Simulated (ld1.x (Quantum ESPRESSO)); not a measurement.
# Terbium: generating and testing a TM potential

Task: generate the file, and judge it by its errors in other configurations, its logarithmic derivatives, its ghosts and its cutoff.

Program: ld1.x (Quantum ESPRESSO) 7.5. Reference atom: LDA (PW92), scalar-relativistic, spherical and spin-unpolarised. All values are calculated.

## (1) Settings

Typed settings, in words:

| Property | Result |
| --- | --- |
| element | terbium (Tb, Z = 65) |
| type | norm-conserving Troullier–Martins (Kleinman–Bylander form) |
| frozen core | [Xe] |
| valence charge | 11 |
| reference configuration | 4f9 5d0 6s2 6p0 |
| partial waves | 6s (bound): rc 2.85 bohr; 6p (bound, empty): rc 3.85 bohr; 5d (bound, empty): rc 2.35 bohr; 4f (bound): rc 0.65 bohr |
| local potential | the f channel |
| core correction | not asked for |

The nodes and maxima of the atom's own shells, from an earlier all-electron run, set the scale for the radii.

All-electron outer shells of the reference configuration (LDA (PW92), scalar-relativistic, ld1.x):

| shell | level (eV) | outermost node (bohr) | outermost maximum (bohr) |
| --- | --- | --- | --- |
| 5s | -47.63 | 0.64 | 1.18 |
| 5p | -24.95 | 0.69 | 1.35 |
| 6s | -3.85 | 1.60 | 3.45 |
| 4f | -3.24 | – | 0.56 |
| 5d | -1.46 | 0.78 | 2.14 |
| 6p | -1.22 | 1.95 | 4.83 |

## (2) Generating the potential

Input file Tb.in:

```
 &input
   title='Tb', zed=65., rel=1, dft='PW', iswitch=3,
   config='[Xe] 4f9 5d0 6s2 6p0',
   nld=4, rlderiv=4.20, eminld=-2.0, emaxld=5.0, deld=0.02
 /
 &inputp
   pseudotype=2, tm=.true., lloc=3,
   nlcc=.false.,
   file_pseudopw='Tb.UPF', file_wfcaegen='ae.wfc', file_wfcncgen='nc.wfc', file_beta='beta', file_chi='chi'
 /
4
6S  1  0   2.00   0.00  2.85  2.85  0.0
6P  2  1   0.00   0.00  3.85  3.85  0.0
5D  3  2   0.00   0.00  2.35  2.35  0.0
4F  4  3   9.00   0.00  0.65  0.65  0.0
 &test
   configts(1)='4f9 5d0 6s2 6p0'
 /
```

The run is started by

```
$ ld1.x < Tb.in > Tb.out
```

What the program wrote to Tb.out (without the banner and most projector matrices):

```text
     Program LD1 v.7.5
     --------------------------- All-electron run ----------------------------

     Tb
     scalar relativistic calculation

     atomic number is 65.00
     dft =PW   lsd =0 sic =0 latt =0  beta=0.20 tr2=1.0E-14
     Exchange-correlation= PW
                           (   1   4   0   0   0   0   0)
     mesh =1263 r(mesh) =  99.54529 a.u. xmin = -7.00 dx = 0.01250
     1 Ry =  13.60569312 eV, c = 137.03599908

     n l     nl                  e(Ry)          e(Ha)          e(eV)
     1 0     1S 1( 2.00)     -3808.2471     -1904.1235    -51813.8412
     2 0     2S 1( 2.00)      -631.3656      -315.6828     -8590.1670
     2 1     2P 1( 6.00)      -561.2543      -280.6272     -7636.2542
     3 0     3S 1( 2.00)      -139.9930       -69.9965     -1904.7019
     3 1     3P 1( 6.00)      -118.3728       -59.1864     -1610.5442
     4 0     4S 1( 2.00)       -27.6850       -13.8425      -376.6738
     4 1     4P 1( 6.00)       -20.5631       -10.2815      -279.7748
     3 2     3D 1(10.00)       -90.1463       -45.0731     -1226.5027
     5 0     5S 1( 2.00)        -3.5005        -1.7502       -47.6265
     5 1     5P 1( 6.00)        -1.8337        -0.9169       -24.9491
     4 2     4D 1(10.00)       -10.7881        -5.3940      -146.7792
     4 3     4F 1( 9.00)        -0.2380        -0.1190        -3.2385
     5 2     5D 1( 0.00)        -0.1075        -0.0537        -1.4622
     6 0     6S 1( 2.00)        -0.2831        -0.1415        -3.8517
     6 1     6P 1( 0.00)        -0.0897        -0.0448        -1.2200

     final scf error:  3.7E-15 reached in  29 iterations

     Etot =  -23402.431423 Ry,  -11701.215712 Ha, -318406.300275 eV

     Ekin =   25184.069288 Ry,   12592.034644 Ha,  342646.718317 eV
     Encl =  -57209.152294 Ry,  -28604.576147 Ha, -778370.169939 eV
     Eh   =    9118.912658 Ry,    4559.456329 Ha,  124069.127238 eV
     Exc  =    -496.261075 Ry,    -248.130537 Ha,   -6751.975891 eV

     normalization and overlap integrals

     s(1S/1S) =  1.000000  <r> =   0.0215  <r2> =    0.0006  r(max) =   0.0136
     s(2S/2S) =  1.000000  <r> =   0.0916  <r2> =    0.0099  r(max) =   0.0772
     s(2P/2P) =  1.000000  <r> =   0.0809  <r2> =    0.0080  r(max) =   0.0632
     s(3S/3S) =  1.000000  <r> =   0.2396  <r2> =    0.0656  r(max) =   0.2205
     s(3P/3P) =  1.000000  <r> =   0.2383  <r2> =    0.0658  r(max) =   0.2150
     s(4S/4S) =  1.000000  <r> =   0.5417  <r2> =    0.3314  r(max) =   0.5031
     s(4P/4P) =  1.000000  <r> =   0.5740  <r2> =    0.3749  r(max) =   0.5289
     s(3D/3D) =  1.000000  <r> =   0.2166  <r2> =    0.0551  r(max) =   0.1761
     s(5S/5S) =  1.000000  <r> =   1.3257  <r2> =    1.9814  r(max) =   1.1772
     s(5P/5P) =  1.000000  <r> =   1.5751  <r2> =    2.8318  r(max) =   1.3507
     s(4D/4D) =  1.000000  <r> =   0.6241  <r2> =    0.4524  r(max) =   0.5491
     s(4F/4F) =  1.000000  <r> =   0.9095  <r2> =    1.1623  r(max) =   0.5561
     s(5D/5D) =  1.000000  <r> =   3.3709  <r2> =   14.5164  r(max) =   2.1449
     s(6S/6S) =  1.000000  <r> =   4.1057  <r2> =   19.2117  r(max) =   3.4491
     s(6P/6P) =  1.000000  <r> =   5.8576  <r2> =   39.5530  r(max) =   4.8337

     ------------------------ End of All-electron run ------------------------

     --------------------- Generating NC pseudopotential ---------------------

      Generating local pot.: lloc=3, matching radius rcloc =   0.6500

      Wfc   6S  rcut= 2.859  Using Troullier-Martins method

      Wfc   6P  rcut= 3.860  Using Troullier-Martins method

      Wfc   5D  rcut= 2.341  Using Troullier-Martins method

     ------------------- End of pseudopotential generation -------------------

     [... the all-electron block is printed once more ...]


     Computing logarithmic derivative in   4.18657
     Computing logarithmic derivative in   4.18657
     Computing the partial wave expansion
     R is outside the sphere for l=    0 j= 0.00
     R is outside the sphere for l=    1 j= 0.00
     R is outside the sphere for l=    2 j= 0.00
       no projector for channel:   3

     ---------------------- Testing the pseudopotential ----------------------

     Tb
     scalar relativistic calculation

     atomic number is 65.00   valence charge is 11.00
     dft =PW   lsd =0 sic =0 latt =0  beta=0.20 tr2=1.0E-14
     mesh =1263 r(mesh) =  99.54529 xmin = -7.00 dx = 0.01250

     n l     nl             e AE (Ry)        e PS (Ry)    De AE-PS (Ry)
     4 3     4F   1( 9.00)       -0.23803       -0.23672       -0.00130
     3 2     5D   1( 0.00)       -0.10747       -0.10747       -0.00000
     1 0     6S   1( 2.00)       -0.28310       -0.28310       -0.00000
     2 1     6P   1( 0.00)       -0.08967       -0.08967       -0.00000

     eps = 7.3E-15  iter = 17

     Etot =  -23402.431423 Ry,  -11701.215712 Ha, -318406.300275 eV
     Etotps =   -93.624632 Ry,     -46.812316 Ha,   -1273.828013 eV

     Ekin =     342.738780 Ry,     171.369390 Ha,    4663.198664 eV
     Encl =    -517.427443 Ry,    -258.713722 Ha,   -7039.959009 eV
     Ehrt =      95.769002 Ry,      47.884501 Ha,    1303.003652 eV
     Ecxc =     -15.385891 Ry,      -7.692945 Ha,    -209.335707 eV
     Epseu=       0.680920 Ry,       0.340460 Ha,       9.264387 eV

     ---------------------- End of pseudopotential test ----------------------
```

It took 3.6 s on 1 thread of Neoverse-V2, shared host. This counts the later configuration tests of the new file too.

All-electron and pseudo partial waves u(r) = r·R(r), from the program's wave files:

| r (bohr) | 4f AE | 4f PS | 6p AE | 6p PS |
| --- | --- | --- | --- | --- |
| 0.192 | 0.3692 | 0.2501 | -0.0658 | 0.0013 |
| 0.385 | 0.9361 | 0.9757 | 0.0905 | 0.0053 |
| 0.578 | 1.0628 | 1.0636 | 0.0614 | 0.0119 |
| 0.770 | 0.9662 | 0.9662 | -0.0589 | 0.0210 |
| 0.962 | 0.8170 | 0.8170 | -0.1479 | 0.0327 |
| 1.155 | 0.6735 | 0.6735 | -0.1813 | 0.0470 |
| 1.348 | 0.5516 | 0.5516 | -0.1695 | 0.0638 |
| 1.540 | 0.4530 | 0.4530 | -0.1289 | 0.0829 |
| 1.732 | 0.3737 | 0.3737 | -0.0729 | 0.1045 |
| 1.925 | 0.3100 | 0.3100 | -0.0099 | 0.1287 |
| 2.118 | 0.2588 | 0.2588 | 0.0539 | 0.1553 |
| 2.310 | 0.2178 | 0.2178 | 0.1148 | 0.1840 |
| 2.502 | 0.1844 | 0.1844 | 0.1712 | 0.2147 |
| 2.695 | 0.1570 | 0.1570 | 0.2226 | 0.2471 |
| 2.888 | 0.1344 | 0.1344 | 0.2682 | 0.2802 |
| 3.080 | 0.1158 | 0.1158 | 0.3079 | 0.3127 |
| 3.272 | 0.1003 | 0.1003 | 0.3420 | 0.3434 |
| 3.465 | 0.0872 | 0.0872 | 0.3709 | 0.3712 |
| 3.658 | 0.0761 | 0.0761 | 0.3949 | 0.3949 |
| 3.850 | 0.0666 | 0.0666 | 0.4141 | 0.4141 |
| 4.043 | 0.0585 | 0.0585 | 0.4292 | 0.4292 |
| 4.235 | 0.0516 | 0.0516 | 0.4402 | 0.4402 |
| 4.428 | 0.0455 | 0.0455 | 0.4479 | 0.4479 |
| 4.620 | 0.0403 | 0.0403 | 0.4522 | 0.4522 |
| 4.812 | 0.0357 | 0.0357 | 0.4537 | 0.4537 |
| 5.005 | 0.0317 | 0.0317 | 0.4526 | 0.4526 |

(Continued in part 2 of 2.)
